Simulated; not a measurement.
# SnGe7: lattice vibrations and screening, part 2 of 4

Aim: for SnGe7, relax the cell, relax to small forces and stress and get the zone-centre modes.

DFT PBEsol, scalar-relativistic, plane waves, PAW. Earlier steps stand in the parts before.

**3. A loose first relaxation**

input.yaml reads:

```yaml
crystal:
  lattice:
    - [5.7589282, 0.0, 0.0]
    - [0.0, -5.7589282, 0.0]
    - [0.0, 0.0, -5.7589282]
  atoms:
    - { symbol: Sn, position: [0.0, 0.5, 0.5] }
    - { symbol: Ge, position: [0.5, 0.0, 0.5] }
    - { symbol: Ge, position: [0.5, 0.5, 0.0] }
    - { symbol: Ge, position: [0.0, 0.0, 0.0] }
    - { symbol: Ge, position: [0.25, 0.25, 0.25] }
    - { symbol: Ge, position: [0.75, 0.75, 0.25] }
    - { symbol: Ge, position: [0.75, 0.25, 0.75] }
    - { symbol: Ge, position: [0.25, 0.75, 0.75] }
basis:
  ecutwfc: 420
kpoints:
  mp_grid: { grid: [4, 4, 4] }
hamiltonian:
  xc: pbesol
scf:
  occupations: { method: gaussian, width: 0.1 }
output:
  forces: true
  stress: true
  eigenvalues: true
relax:
  adjacent_minimum: "off"
  f_tol: 0.05
  max_steps: 80
  cell: { stress_tol: 0.5 }
```

Run with:

```console
$ dft run input.yaml --threads 2 --pin off --max-ram 5120MiB --backend cpu --events-out ev --progress --plain --runs-dir out
```

The log of the run:

```text
Warning: RAYON_NUM_THREADS=2 ignored (pool sized by the plan → 2); use --threads N
Engine: dft, x86_64-unknown-linux-gnu
Pseudopotentials: kind: paw
Pseudopotential: Sn, paw, valence charge 14, recommended cutoff 420 eV (normal), Sn.paw
Pseudopotential: Ge, paw, valence charge 14, recommended cutoff 420 eV (normal), Ge.paw
Functional definition: PBEsol
  exchange = pbesol_x
  correlation = pbesol_c
Crystal: 8 atoms, lattice volume = 190.996 Å³
Basis set: ecut = 420 eV, 3743 PW (Γ), exchange–correlation on 80×80×80 points (8 copies of the dense FFT grid, shifted against one another)
Bands: 68, of which v1, the nominal top of the filled ones, is band 56 counted from 1 (55 counted from 0)
Symmetry: 24 space group operations
Space group: P-43m (ITA 215), of the structure as read, at distance tolerance 5.8e-5 Å
k-points: 10 of 64 (time reversal used)
Non-local potential: Sn, projectors of the file, l = 0: 2, l = 1: 2, l = 2: 2, l = 3: 2
Non-local potential: Ge, projectors of the file, l = 0: 2, l = 1: 2, l = 2: 3, l = 3: 1
PAW form: soft (Blöchl's): semilocal exchange-correlation on the pseudo side does not see the compensation charge
PAW frozen core: Sn, regenerated for the run's functional, and the local potential with it (the file was generated under x = pbe(κ = 0.804, μ = 0.2195149727645171), c = pbe(β = 0.06672455060314922))
PAW frozen core: Ge, regenerated for the run's functional, and the local potential with it (the file was generated under x = pbe(κ = 0.804, μ = 0.2195149727645171), c = pbe(β = 0.06672455060314922))
PAW one-centre angular grid: Sn, 590 points (default); XC on 64 Gauss nodes
PAW one-centre angular grid: Ge, 590 points (default); XC on 64 Gauss nodes
Initial density: superposition of atomic densities (neutral atoms: chi_scale 0, normalization atom), corrected by the library's trained network
Initial wavefunctions: pseudopotential atomic-orbital guess
Functional: x = pbesol(κ = 0.804, μ = 0.12345679012345678), c = pbesol(β = 0.046)
SCF iter   1: F=—  HF=-35723.715397 eV  |F-HF|=—  |Δ(HF+E_count)|=         —  Δρ=2.75e-3  dr2=1.61e-2  ethr=1.77e-3  ⟨swp⟩=6.3  Hψ=2513  notcnv=0  defer=1
preconditioner: auto → Resta (q_TF=auto, 2.496 Å⁻¹)  ε∞=2.7  [insulator: Δε(μ)=0.168 eV  Ē_g=22.107 eV  σ=0.100 eV  W_gap=0.63  n_scr=56 (ndim 8)  ℏωp=28.4 eV  f_vac=0.075  D(μ)=0.61/eV (n_scr^D=0)  ε∞_Penn≈2.7]
SCF iter   2: F=—  HF=-35723.707144 eV  |F-HF|=—  |Δ(HF+E_count)|=   8.25e-3  Δρ=1.75e-3  dr2=5.85e-3  ethr=1.44e-5  ⟨swp⟩=2.8  Hψ=1304  notcnv=0  defer=2
SCF iter   3: F=—  HF=-35723.707747 eV  |F-HF|=—  |Δ(HF+E_count)|=   6.03e-4  Δρ=8.55e-4  dr2=9.10e-4  ethr=5.22e-6  ⟨swp⟩=2.0  Hψ=1186  notcnv=0  defer=2
SCF iter   4: F=—  HF=-35723.706884 eV  |F-HF|=—  |Δ(HF+E_count)|=   8.63e-4  Δρ=2.69e-4  dr2=1.31e-4  ethr=8.13e-7  ⟨swp⟩=2.0  Hψ=1186  notcnv=0  defer=2
SCF iter   5: F=—  HF=-35723.706918 eV  |F-HF|=—  |Δ(HF+E_count)|=   3.33e-5  Δρ=6.33e-5  dr2=1.01e-5  ethr=1.17e-7  ⟨swp⟩=2.0  Hψ=1186  notcnv=0  defer=2
SCF iter   6: F=—  HF=-35723.707092 eV  |F-HF|=—  |Δ(HF+E_count)|=   1.75e-4  Δρ=2.95e-5  dr2=1.54e-6  ethr=8.98e-9  ⟨swp⟩=2.0  Hψ=1186  notcnv=0  defer=2
SCF iter   7: F=—  HF=-35723.707092 eV  |F-HF|=—  |Δ(HF+E_count)|=   1.47e-7  Δρ=8.15e-6  dr2=8.87e-8  ethr=8.93e-11  ⟨swp⟩=7.9  Hψ=3198  notcnv=0
SCF iter   8: F=-35723.707092 eV  HF=-35723.707092 eV  |F-HF|=6.03e-9  |Δ(HF+E_count)|=   3.73e-8  Δρ=2.81e-6  dr2=9.46e-9  ethr=7.92e-11  ⟨swp⟩=4.0  Hψ=2112  notcnv=0
SCF 1 converged in 8 iterations: F = -35723.707092 eV  dr2 = 9.46e-9
relax step   1: F+E_penalty+E_count = -35723.70709232 eV  Δ(F+E_penalty+E_count) = +0.000e0 eV  max|allowed force component| = 7.920e-1 eV/Å  Δτ_max = 0.0000 Å  P = +1.785 GPa  Ω = 190.996 Å³  (8 SCF iters, dr2 threshold 1.00e-7 eV, accepted)
Crystal: 8 atoms, lattice volume = 196.241 Å³
Basis set: ecut = 420 eV, 3887 PW (Γ), exchange–correlation on 80×80×80 points (8 copies of the dense FFT grid, shifted against one another)
Initial density: handed on by an earlier stage of this run
Initial wavefunctions: those handed on with the density
iter 1 solved again at ethr=3.58e-5 eV; its pass at ethr=3.10e-3 eV (dr2=4.01e-2 eV) is discarded
SCF iter   1: F=—  HF=-35723.860859 eV  |F-HF|=—  |Δ(HF+E_count)|=         —  Δρ=7.17e-3  dr2=4.01e-2  ethr=3.58e-5  ⟨swp⟩=1.3  Hψ=3411  notcnv=0
preconditioner: auto → Resta (q_TF=auto, 2.485 Å⁻¹)  ε∞=2.6  [insulator: Δε(μ)=0.244 eV  Ē_g=22.043 eV  σ=0.100 eV  W_gap=0.75  n_scr=56 (ndim 8)  ℏωp=28.1 eV  f_vac=0.075  D(μ)=0.71/eV (n_scr^D=0)  ε∞_Penn≈2.6]
SCF iter   2: F=—  HF=-35723.860108 eV  |F-HF|=—  |Δ(HF+E_count)|=   7.50e-4  Δρ=3.87e-3  dr2=1.30e-2  ethr=3.58e-5  ⟨swp⟩=1.0  Hψ=680  notcnv=0
SCF iter   3: F=—  HF=-35723.860778 eV  |F-HF|=—  |Δ(HF+E_count)|=   6.70e-4  Δρ=2.80e-4  dr2=1.64e-4  ethr=1.16e-5  ⟨swp⟩=1.9  Hψ=780  notcnv=0
SCF iter   4: F=—  HF=-35723.860809 eV  |F-HF|=—  |Δ(HF+E_count)|=   3.07e-5  Δρ=1.60e-4  dr2=4.00e-5  ethr=1.46e-7  ⟨swp⟩=2.0  Hψ=1241  notcnv=0
SCF iter   5: F=—  HF=-35723.860813 eV  |F-HF|=—  |Δ(HF+E_count)|=   3.99e-6  Δρ=5.31e-5  dr2=6.91e-6  ethr=3.57e-8  ⟨swp⟩=2.0  Hψ=1241  notcnv=0
SCF iter   6: F=-35723.860818 eV  HF=-35723.860817 eV  |F-HF|=3.98e-7  |Δ(HF+E_count)|=   4.39e-6  Δρ=1.30e-5  dr2=5.04e-7  ethr=7.14e-10  ⟨swp⟩=4.8  Hψ=2615  notcnv=0
SCF 2 converged in 6 iterations: F = -35723.860818 eV  dr2 = 5.04e-7
relax step   2: F+E_penalty+E_count = -35723.86081773 eV  Δ(F+E_penalty+E_count) = -1.537e-1 eV  max|allowed force component| = 4.248e-1 eV/Å  Δτ_max = 0.1407 Å  P = -0.626 GPa  Ω = 196.241 Å³  energy of the carried Pulay correction = -8.502e-4 eV  (6 SCF iters, dr2 threshold 8.00e-7 eV, accepted)
Crystal: 8 atoms, lattice volume = 194.809 Å³
Basis set: ecut = 420 eV, 3791 PW (Γ), exchange–correlation on 80×80×80 points (8 copies of the dense FFT grid, shifted against one another)
iter 1 solved again at ethr=4.28e-6 eV; its pass at ethr=3.10e-3 eV (dr2=4.79e-3 eV) is discarded
SCF iter   1: F=—  HF=-35723.948315 eV  |F-HF|=—  |Δ(HF+E_count)|=         —  Δρ=2.49e-3  dr2=4.86e-3  ethr=4.28e-6  ⟨swp⟩=2.0  Hψ=3022  notcnv=0
preconditioner: auto → Resta (q_TF=auto, 2.488 Å⁻¹)  ε∞=2.6  [insulator: Δε(μ)=0.228 eV  Ē_g=22.073 eV  σ=0.100 eV  W_gap=0.69  n_scr=56 (ndim 8)  ℏωp=28.2 eV  f_vac=0.061  D(μ)=0.59/eV (n_scr^D=0)  ε∞_Penn≈2.6]
SCF iter   2: F=—  HF=-35723.948009 eV  |F-HF|=—  |Δ(HF+E_count)|=   3.06e-4  Δρ=1.35e-3  dr2=1.54e-3  ethr=4.28e-6  ⟨swp⟩=1.0  Hψ=680  notcnv=0
SCF iter   3: F=—  HF=-35723.947995 eV  |F-HF|=—  |Δ(HF+E_count)|=   1.36e-5  Δρ=1.01e-4  dr2=1.90e-5  ethr=1.37e-6  ⟨swp⟩=2.3  Hψ=774  notcnv=0
SCF iter   4: F=—  HF=-35723.948019 eV  |F-HF|=—  |Δ(HF+E_count)|=   2.46e-5  Δρ=5.20e-5  dr2=4.09e-6  ethr=1.70e-8  ⟨swp⟩=2.0  Hψ=1244  notcnv=0
SCF iter   5: F=-35723.948020 eV  HF=-35723.948020 eV  |F-HF|=2.94e-7  |Δ(HF+E_count)|=   3.06e-7  Δρ=1.65e-5  dr2=6.08e-7  ethr=7.14e-10  ⟨swp⟩=4.0  Hψ=2836  notcnv=0
SCF 3 converged in 5 iterations: F = -35723.948020 eV  dr2 = 6.08e-7
relax step   3: F+E_penalty+E_count = -35723.94802009 eV  Δ(F+E_penalty+E_count) = -8.720e-2 eV  max|allowed force component| = 5.155e-2 eV/Å  Δτ_max = 0.0493 Å  P = -0.122 GPa  Ω = 194.809 Å³  energy of the carried Pulay correction = -6.204e-4 eV  (5 SCF iters, dr2 threshold 8.00e-7 eV, accepted)
Crystal: 8 atoms, lattice volume = 194.410 Å³
iter 1 solved again at ethr=8.31e-8 eV; its pass at ethr=3.10e-3 eV (dr2=9.30e-5 eV) is discarded
SCF iter   1: F=—  HF=-35723.949305 eV  |F-HF|=—  |Δ(HF+E_count)|=         —  Δρ=3.08e-4  dr2=8.69e-5  ethr=8.31e-8  ⟨swp⟩=2.8  Hψ=2900  notcnv=0
preconditioner: auto → Resta (q_TF=auto, 2.489 Å⁻¹)  ε∞=2.6  [insulator: Δε(μ)=0.220 eV  Ē_g=22.079 eV  σ=0.100 eV  W_gap=0.68  n_scr=56 (ndim 8)  ℏωp=28.2 eV  f_vac=0.061  D(μ)=0.57/eV (n_scr^D=0)  ε∞_Penn≈2.6]
SCF iter   2: F=—  HF=-35723.949328 eV  |F-HF|=—  |Δ(HF+E_count)|=   2.31e-5  Δρ=1.69e-4  dr2=2.95e-5  ethr=7.76e-8  ⟨swp⟩=1.0  Hψ=680  notcnv=0
SCF iter   3: F=—  HF=-35723.949330 eV  |F-HF|=—  |Δ(HF+E_count)|=   1.72e-6  Δρ=1.58e-5  dr2=4.44e-7  ethr=2.64e-8  ⟨swp⟩=2.0  Hψ=799  notcnv=0
SCF iter   4: F=-35723.949330 eV  HF=-35723.949330 eV  |F-HF|=4.46e-9  |Δ(HF+E_count)|=   1.84e-7  Δρ=7.99e-6  dr2=9.91e-8  ethr=1.48e-10  ⟨swp⟩=6.2  Hψ=2792  notcnv=0
SCF 4 converged in 4 iterations: F = -35723.949330 eV  dr2 = 9.91e-8
relax step   4: F+E_penalty+E_count = -35723.94933003 eV  Δ(F+E_penalty+E_count) = -1.310e-3 eV  max|allowed force component| = 3.248e-3 eV/Å  Δτ_max = 0.0059 Å  P = +0.025 GPa  Ω = 194.410 Å³  energy of the carried Pulay correction = -5.559e-4 eV  (4 SCF iters, dr2 threshold 1.66e-7 eV, accepted)
Initial wavefunctions: pseudopotential atomic-orbital guess (no wavefunctions were taken with the density)
iter 1 solved again at ethr=4.35e-7 eV; its pass at ethr=3.10e-3 eV (dr2=4.87e-4 eV) is discarded
SCF iter   1: F=—  HF=-35723.935050 eV  |F-HF|=—  |Δ(HF+E_count)|=         —  Δρ=8.43e-4  dr2=4.19e-5  ethr=4.35e-7  ⟨swp⟩=2.9  Hψ=3924  notcnv=0
preconditioner: auto → Resta (q_TF=auto, 2.489 Å⁻¹)  ε∞=2.6  [insulator: Δε(μ)=0.216 eV  Ē_g=22.082 eV  σ=0.100 eV  W_gap=0.68  n_scr=56 (ndim 8)  ℏωp=28.2 eV  f_vac=0.062  D(μ)=0.56/eV (n_scr^D=0)  ε∞_Penn≈2.6]
SCF iter   2: F=—  HF=-35723.946606 eV  |F-HF|=—  |Δ(HF+E_count)|=   1.16e-2  Δρ=4.24e-4  dr2=7.40e-6  ethr=3.75e-8  ⟨swp⟩=2.5  Hψ=855  notcnv=0
SCF iter   3: F=—  HF=-35723.949748 eV  |F-HF|=—  |Δ(HF+E_count)|=   3.14e-3  Δρ=8.75e-5  dr2=8.23e-7  ethr=6.61e-9  ⟨swp⟩=2.2  Hψ=848  notcnv=0
SCF iter   4: F=—  HF=-35723.949867 eV  |F-HF|=—  |Δ(HF+E_count)|=   1.19e-4  Δρ=8.66e-6  dr2=1.07e-7  ethr=7.35e-10  ⟨swp⟩=3.0  Hψ=1210  notcnv=0
SCF iter   5: F=—  HF=-35723.949868 eV  |F-HF|=—  |Δ(HF+E_count)|=   7.50e-7  Δρ=2.73e-6  dr2=2.84e-8  ethr=9.53e-11  ⟨swp⟩=2.0  Hψ=1241  notcnv=0
SCF iter   6: F=-35723.949868 eV  HF=-35723.949868 eV  |F-HF|=1.63e-9  |Δ(HF+E_count)|=   2.56e-8  Δρ=8.55e-7  dr2=2.75e-9  ethr=7.14e-12  ⟨swp⟩=5.9  Hψ=2267  notcnv=0
SCF 5 converged in 6 iterations: F = -35723.949868 eV  dr2 = 2.75e-9
relax step   5: F+E_penalty+E_count = -35723.94986758 eV  Δ(F+E_penalty+E_count) = -5.375e-4 eV  max|allowed force component| = 3.277e-3 eV/Å  Δτ_max = 0.0000 Å  P = +0.024 GPa  Ω = 194.410 Å³  stress off target by 2.37e-2 GPa  SCF on the basis re-selected at this cell (its energy is not comparable with the rows above)  (6 SCF iters)
basis re-selected at this cell: Δ(F+E_penalty+E_count) = -5.375e-4 eV, ΔP = -0.001 GPa vs the last step (what re-selecting the basis moved, of the pressure what is left beyond the Pulay correction that the steps carried, after the strain that the cell walked since its last selection, with what the two solves' SCF thresholds leave and, on support functions, any second-order correction that the steps lacked; it is no measure of the basis error at this ecutwfc). This SCF's stress stands 2.37e-2 GPa from its target on what of the cell is left free (relax.cell.stress_tol is 5.00e-1 GPa) and its largest allowed force component is 3.28e-3 eV/Å (relax.f_tol is 5.00e-2 eV/Å): within both
SCF converged after 6 iterations
Free energy (F): -35723.949868 eV
Harris-Foulkes:  -35723.949868 eV  (|F-HF|=1.63e-9)
Internal energy: -35723.947024 eV  (E = F + TS)
E sigma→0 (E₀):  -35723.948446 eV
Entropy (-TS):   -0.002844 eV (-0.355 meV/atom)
Fermi energy:    8.037194 eV
--- Per-component energies (eV) ---
  E_band       = -1199.501108
  E_kinetic    = 967.577499
  E_local      = -18616.596253  (includes V_loc(G=0)·N_el)
  E_nonlocal   = 2908.984489
  E_hartree    = 8318.649735
  E_xc         = -902.868637
  E_vxc        = -548.688155  (∫ρ·V_xc dr)
  E_paw        = -17919.307758  (= ΣΔE_a)
  E_vpaw       = -2548.084107  (= ΣTr[D̂ρ^β])
  E_aug_tail   = 0.002165  (compensation charges beyond the density's cutoff)
  E_ewald      = -10487.098657
  E_core_change = 6.710393  (= ΣΔE_core)
  E_smearing   = -0.002844  (= −TS)
  E_closure    = 0.000000  (closes the sum)
  Σ components = -35723.949868   (vs F -35723.949868, Δ=0.00e0)
--- Forces (eV/Å), atoms counted from 1 ---
  atom   1  Sn     0.00000000    -0.00000000     0.00000000
  atom   2  Ge     0.00000000     0.00000000     0.00000000
  atom   3  Ge     0.00000000     0.00000000     0.00000000
  atom   4  Ge     0.00000000     0.00000000     0.00000000
  atom   5  Ge    -0.00327719    -0.00327719    -0.00327719
  atom   6  Ge     0.00327719     0.00327719    -0.00327719
  atom   7  Ge     0.00327719    -0.00327719     0.00327719
  atom   8  Ge    -0.00327719     0.00327719     0.00327719
  max |Σ_I F_I| component: 3.73e-17 eV/Å
--- Stress (GPa, compression-positive) ---
        0.023729       0.000000       0.000000
        0.000000       0.023729      -0.000000
        0.000000      -0.000000       0.023729
  P = ⅓ Tr σ = 0.0237 GPa (0.237 kbar)
--- Band table (eV; the first three rows and the last of 10) ---
  k-point 0: bands = ["-16.6596", "-16.6596", "-16.6596", "-16.6334", "-16.6334", "-16.6334", "-16.6108", "-16.6108", "-16.6108", "-16.5861", "-16.5861", "-16.5656", "-16.5647", "-16.5647", "-16.5283", "-16.4586", "-16.4586", "-16.4586", "-16.4406", "-16.4406", "-16.4406", "-16.4339", "-16.4327", "-16.4327", "-16.4002", "-16.4002", "-16.4002", "-16.3891", "-16.3891", "-16.3731", "-16.3731", "-16.3731", "-16.3372", "-16.3372", "-16.3372", "-13.1785", "-13.1785", "-13.1785", "-13.1397", "-13.1397", "-4.2295", "-0.6759", "-0.6759", "-0.5912", "-0.5912", "-0.5912", "0.2786", "5.1620", "5.1620", "5.1620", "5.2911", "5.2911", "5.2911", "7.6497", "8.2229", "8.2229", "8.2229", "8.8074", "8.8074", "8.8074", "9.0005", "9.0005", "9.0094", "10.6916", "10.6916", "10.6916", "14.1406", "17.0388"]
  k-point 1: bands = ["-16.6636", "-16.6607", "-16.6607", "-16.6414", "-16.6366", "-16.6366", "-16.6191", "-16.6058", "-16.6058", "-16.5787", "-16.5773", "-16.5621", "-16.5570", "-16.5488", "-16.5338", "-16.4575", "-16.4552", "-16.4552", "-16.4514", "-16.4455", "-16.4429", "-16.4419", "-16.4419", "-16.4274", "-16.4059", "-16.4059", "-16.4052", "-16.3945", "-16.3848", "-16.3699", "-16.3699", "-16.3613", "-16.3377", "-16.3377", "-16.3342", "-13.1787", "-13.1787", "-13.1786", "-13.1396", "-13.1395", "-3.9901", "-2.0937", "-0.6411", "-0.5481", "-0.5481", "-0.0143", "1.4864", "4.7576", "4.7639", "4.7639", "4.7764", "5.4887", "5.4887", "5.7955", "7.3999", "7.3999", "8.6994", "9.4188", "9.8650", "9.9358", "9.9358", "10.0692", "10.1274", "10.4982", "11.8346", "11.8346", "15.1159", "15.2654"]
  k-point 2: bands = ["-16.6671", "-16.6619", "-16.6619", "-16.6474", "-16.6386", "-16.6386", "-16.6249", "-16.6019", "-16.6019", "-16.5767", "-16.5699", "-16.5491", "-16.5490", "-16.5407", "-16.5348", "-16.4664", "-16.4643", "-16.4494", "-16.4485", "-16.4485", "-16.4467", "-16.4461", "-16.4461", "-16.4264", "-16.4113", "-16.4112", "-16.4112", "-16.3987", "-16.3776", "-16.3672", "-16.3672", "-16.3547", "-16.3383", "-16.3383", "-16.3316", "-13.1789", "-13.1789", "-13.1786", "-13.1396", "-13.1392", "-3.3958", "-3.1279", "-0.6050", "-0.5029", "-0.5029", "0.0688", "3.3495", "3.6662", "4.4172", "4.4172", "4.4685", "4.4923", "6.0545", "6.0545", "6.4569", "6.4569", "9.0700", "9.1505", "10.5144", "10.9184", "12.1728", "12.1960", "12.1960", "12.2423", "12.5727", "12.5727", "12.7431", "12.9013"]
  k-point 9: bands = ["-16.6468", "-16.6468", "-16.6468", "-16.6406", "-16.6406", "-16.6352", "-16.6352", "-16.6352", "-16.6122", "-16.5620", "-16.5620", "-16.5620", "-16.5597", "-16.5597", "-16.5597", "-16.4699", "-16.4699", "-16.4699", "-16.4499", "-16.4499", "-16.4181", "-16.4181", "-16.4181", "-16.4122", "-16.4122", "-16.4122", "-16.4036", "-16.3739", "-16.3739", "-16.3739", "-16.3611", "-16.3611", "-16.3537", "-16.3537", "-16.3537", "-13.1793", "-13.1793", "-13.1793", "-13.1390", "-13.1390", "-2.3634", "-2.3634", "-2.3634", "-1.8379", "0.7806", "0.7806", "0.7806", "0.9690", "6.5267", "6.5267", "6.7307", "6.7307", "6.7307", "7.1662", "7.1662", "7.1662", "8.0035", "8.0035", "8.0035", "8.7865", "11.6372", "11.6372", "11.6372", "11.8449", "11.8449", "11.8449", "12.0563", "12.0563"]
--- Relaxed structure (4 steps of the walk, 4 accepted, 1 SCFs on fresh bases) ---
  F+E_penalty+E_count = -35723.94986758 eV   max|allowed force component| = 3.277e-3 eV/Å   (the final SCF, on the basis selected at the relaxed cell)
  cell:  # Å, volume = 194.4096 Å³
    - [5.793031544382315, 2.5679065925163143e-34, 1.765435600845657e-33]
    - [1.2839532962581572e-34, -5.793031544382315, 5.8419873164653064e-33]
    - [8.024709916706571e-34, 5.45680132758786e-33, -5.793031544382315]
  atoms:
    - { symbol: Sn, position: [3.0122332068262437e-19, 0.5, 0.5] }
    - { symbol: Ge, position: [0.5, 2.259174905119679e-19, 0.5] }
    - { symbol: Ge, position: [0.5, 0.5, 3.765291508532803e-19] }
    - { symbol: Ge, position: [3.0122332068262413e-19, 2.2591749051196816e-19, 3.765291508532799e-19] }
    - { symbol: Ge, position: [0.2585716570932303, 0.24142834290676968, 0.24142834290676968] }
    - { symbol: Ge, position: [0.7414283429067698, 0.7585716570932302, 0.24142834290676968] }
    - { symbol: Ge, position: [0.7414283429067698, 0.24142834290676968, 0.7585716570932302] }
    - { symbol: Ge, position: [0.2585716570932303, 0.7585716570932302, 0.7585716570932302] }
```

Run time: 49 s. Hardware: 2 threads of Intel Xeon at 2.50GHz (Skylake/Cascade Lake), shared host; peak memory 0.55 GiB.

The steps of the relaxation:

```csv
step,E - E(step 1) (eV/cell),largest force component (eV/Å),pressure (GPa),volume (Å³)
1,0.0000,0.7920,1.78,191.00
2,-0.1537,0.4248,-0.63,196.24
3,-0.2409,0.0515,-0.12,194.81
4,-0.2422,0.0032,0.02,194.41
5,-0.2428,0.0033,0.02,194.41
```

Step 1 is the start. Step 5 repeats the geometry before it on a plane-wave basis chosen anew for that cell, so its energy need not be comparable with the rows above.

|  | before | after | change |
| --- | --- | --- | --- |
| a (Å) | 5.759 | 5.793 | +0.6 % |
| b (Å) | 5.759 | 5.793 | +0.6 % |
| c (Å) | 5.759 | 5.793 | +0.6 % |
| volume (Å³/atom) | 23.87 | 24.30 | +1.8 % |
| shortest distance (Å) | 2.494 | 2.481 | -0.5 % |
| space group (0.01 Å) | P-43m | P-43m | same |

The run keeps the 24 symmetry operations of the start, so it could not have lowered the symmetry.

(Part 2 of 4 ends here.)
